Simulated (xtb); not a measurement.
# GFN2-xTB run of C2H5FGeO2 (SMILES C[O][GeH]([F])[CH]=O)

Aim: the vertical ionisation energy of C2H5FGeO2 at GFN2-xTB, from 2 runs. 

The results are computed with xtb 6.7.1.

17 further runs of the same task are left out: 17 set aside as unsound or not needed.

## Step 1: The structure to begin with

C2H5FGeO2 has 11 atoms, charge 0, and is taken as a singlet. As SMILES, `C[O][GeH]([F])[CH]=O`. The shape comes from GFN2-xTB, which is rough for such elements, and wasn't checked as a minimum. This is one conformer, not always the lowest.

Bond lengths: C1–O2 1.420 Å, O2–Ge3 1.746 Å, Ge3–F4 1.779 Å, Ge3–C5 2.034 Å, C5–O6 1.186 Å, C1–H7 1.091 Å, C1–H8 1.090 Å, C1–H9 1.091 Å, Ge3–H10 1.527 Å, C5–H11 1.108 Å. Some angles: C1–O2–Ge3 128.4°, O2–Ge3–F4 103.4°, O2–Ge3–C5 101.4°, F4–Ge3–C5 107.5°, Ge3–C5–O6 125.8°, O2–C1–H7 111.2°, O2–C1–H8 106.8°, O2–C1–H9 111.0°, O2–Ge3–H10 115.7°, F4–Ge3–H10 98.6°.

## Step 2: Energy and forces at GFN2-xTB

The input, struc.xyz:

```xyz
11
C2H5FGeO2
C      0.245360    -1.976440    -0.189830
O      0.157360    -0.689280     0.403130
Ge     0.242510     0.871370    -0.374480
F     -0.993060     0.765600    -1.650590
C     -0.487700     2.086900     1.084160
O     -0.175520     3.216690     1.266820
H     -0.404830    -2.053680    -1.062420
H     -0.074830    -2.693690     0.566370
H      1.271060    -2.200250    -0.487770
H      1.465480     1.105190    -1.257990
H     -1.245830     1.567590     1.702590
```

Launch:

```bash
xtb struc.xyz --json --gfn 2 -u 0 --grad | tee run.log
```

The log of the run:

```text
* xtb version 6.7.1
[...]
          :  # basis functions                  35          :
[...]
          :  # electrons                        36          :
[...]
          :  Hamiltonian                  GFN2-xTB          :
[...]
          :  net charge                          0          :
          :  unpaired electrons                  0          :
[...]
   *** convergence criteria satisfied after 12 iterations ***
[...]
         ::                     SUMMARY                     ::
         :::::::::::::::::::::::::::::::::::::::::::::::::::::
         :: total energy             -21.634672869499 Eh    ::
         :: gradient norm              0.000322191420 Eh/a0 ::
         :: HOMO-LUMO gap              2.751710765481 eV    ::
         ::.................................................::
         :: SCC energy               -21.765899210281 Eh    ::
         :: -> isotropic ES            0.039750771059 Eh    ::
         :: -> anisotropic ES          0.000515479999 Eh    ::
         :: -> anisotropic XC          0.002259684087 Eh    ::
         :: -> dispersion             -0.005823768530 Eh    ::
         :: repulsion energy           0.131226340782 Eh    ::
         :: add. restraining           0.000000000000 Eh    ::
         :: total charge              -0.000000000000 e     ::
         :::::::::::::::::::::::::::::::::::::::::::::::::::::
[...]
        18        2.0000           -0.4174558             -11.3595 (HOMO)
        19                         -0.3163322              -8.6078 (LUMO)
[...]
     #   Z          covCN         q      C6AA      α(0)
     1   6          3.660     0.040    20.182     6.446
     2   8          1.630    -0.334    19.623     5.979
     3  32          3.337     0.339   177.074    24.510
     4   9          0.713    -0.285    12.165     4.119
     5   6          2.649     0.180    24.139     8.038
     6   8          0.858    -0.241    18.741     5.804
     7   1          0.924     0.056     2.250     2.346
     8   1          0.924     0.061     2.183     2.311
     9   1          0.924     0.044     2.392     2.419
    10   1          0.931     0.058     2.220     2.330
    11   1          0.922     0.082     1.955     2.187
[...]
     #   Z sym  total        # sym  WBO       # sym  WBO       # sym  WBO
 ---------------------------------------------------------------------------
     1   6      3.933 --     9      0.983     7      0.981     8      0.978
                             2      0.963
     2   8      2.312 --     3      1.156     1      0.963
     3  32      3.848 --     2      1.156     4      1.058    10      0.752
                             5      0.726
     4   9      1.204 --     3      1.058
     5   6      3.866 --     6      2.035    11      0.907     3      0.726
                            10      0.105
     6   8      2.210 --     5      2.035
     7   1      0.997 --     1      0.981
     8   1      0.996 --     1      0.978
     9   1      0.998 --     1      0.983
    10   1      0.997 --     3      0.752     5      0.105
[...]
molecular dipole:
                 x           y           z       tot (Debye)
 q only:        0.546      -0.670       0.214
   full:        0.560      -0.765       0.355       2.573
molecular quadrupole (traceless):
[...]
          | TOTAL ENERGY              -21.634672869499 Eh   |
          | GRADIENT NORM               0.000322191420 Eh/α |
          | HOMO-LUMO GAP               2.751710765481 eV   |
           -------------------------------------------------
[...]
```

Standard error:

```text
normal termination of xtb
```

Run time: 0.039 s. Hardware: 1 thread of Arm Neoverse N1, shared host.

## Step 3: The doublet cation at the same level

The input, detailed.inp:

```
$chrg 1
$spin 1
$end
```

The input, mol.coord:

```
$coord
      0.463663201938     -3.734930301755     -0.358726710238  c
      0.297367302971     -1.302550423182      0.761805292620  o
      0.458277482483      1.646650653215     -0.707664639150  ge
     -1.876611425321      1.446774321013     -3.119163044046  f
     -0.921619430980      3.943669449482      2.048765475274  c
     -0.331684729394      6.078663127822      2.393942849198  o
     -0.765017827032     -3.880892747621     -2.007682829325  h
     -0.141408205906     -5.090336364643      1.070284185204  h
      2.401955287967     -4.157869905708     -0.921751711809  h
      2.769355841117      2.088506415675     -2.377256567518  h
     -2.354277497843      2.962315775702      3.217428802527  h
$end
```

Launch:

```bash
xtb --json -I detailed.inp --grad -- mol.coord | tee run.log
```

The log of the run, shortened:

```text
* xtb version 6.7.1
[...]
          :  # basis functions                  35          :
[...]
          :  # electrons                        35          :
[...]
          :  Hamiltonian                  GFN2-xTB          :
[...]
          :  net charge                          1          :
          :  unpaired electrons                  1          :
[...]
   *** convergence criteria satisfied after 20 iterations ***
[...]
         ::                     SUMMARY                     ::
         :::::::::::::::::::::::::::::::::::::::::::::::::::::
         :: total energy             -21.108080269323 Eh    ::
         :: gradient norm              0.079774463464 Eh/a0 ::
         :: HOMO-LUMO gap              2.482355288276 eV    ::
         ::.................................................::
         :: SCC energy               -21.239306610101 Eh    ::
         :: -> isotropic ES            0.118505645978 Eh    ::
         :: -> anisotropic ES         -0.003596861943 Eh    ::
         :: -> anisotropic XC          0.004442065679 Eh    ::
         :: -> dispersion             -0.004988916143 Eh    ::
         :: repulsion energy           0.131226340778 Eh    ::
         :: add. restraining           0.000000000000 Eh    ::
         :: total charge               1.000000000076 e     ::
         :::::::::::::::::::::::::::::::::::::::::::::::::::::
[...]
        18        1.1070           -0.6295582             -17.1312 (HOMO)
        19                         -0.5383333             -14.6488 (LUMO)
[...]
molecular dipole:
                 x           y           z       tot (Debye)
 q only:        0.599       0.432       0.428
   full:        0.667       0.629       0.652       2.860
molecular quadrupole (traceless):
[...]
          | TOTAL ENERGY              -21.108080269323 Eh   |
          | GRADIENT NORM               0.079774463464 Eh/α |
          | HOMO-LUMO GAP               2.482355288276 eV   |
           -------------------------------------------------
[...]
```

Standard error:

```text
normal termination of xtb
```

Wall time 0.038 s (1 thread of Arm Neoverse N1, shared host).

## Step 4: Results

At GFN2-xTB:

| quantity | value |
| --- | --- |
| singlet C2H5FGeO2: total energy | -21.63467 Eh |
| singlet C2H5FGeO2: dipole moment | 2.57 D |
| singlet C2H5FGeO2: HOMO energy | -11.36 eV |
| singlet C2H5FGeO2: LUMO energy | -8.61 eV |
| singlet C2H5FGeO2: HOMO–LUMO gap | 2.75 eV |
| singlet C2H5FGeO2: dispersion energy | -15.29 kJ/mol |
| singlet C2H5FGeO2: largest force on an atom | 0.012 eV/Å |
| singlet C2H5FGeO2: mean polarisability (D4 model) | 66.5 bohr³ |
| doublet cation: total energy | -21.10808 Eh |
| doublet cation: HOMO energy (partly filled) | -17.13 eV |
| doublet cation: LUMO energy | -14.65 eV |
| doublet cation: dispersion energy | -13.10 kJ/mol |
| doublet cation: largest force on an atom | 3.004 eV/Å |
| doublet cation: mean polarisability (D4 model) | 62.7 bohr³ |
| vertical ionisation energy (to the doublet cation) | 14.329 eV |

What this shows: The vertical ionisation energy comes to 14.33 eV (1383 kJ/mol). xTB total energies overstate such differences by several eV unless an empirical shift is taken off; none is applied here. Mulliken charges (singlet C2H5FGeO2) run from -0.33 on O2 to +0.34 on Ge3.
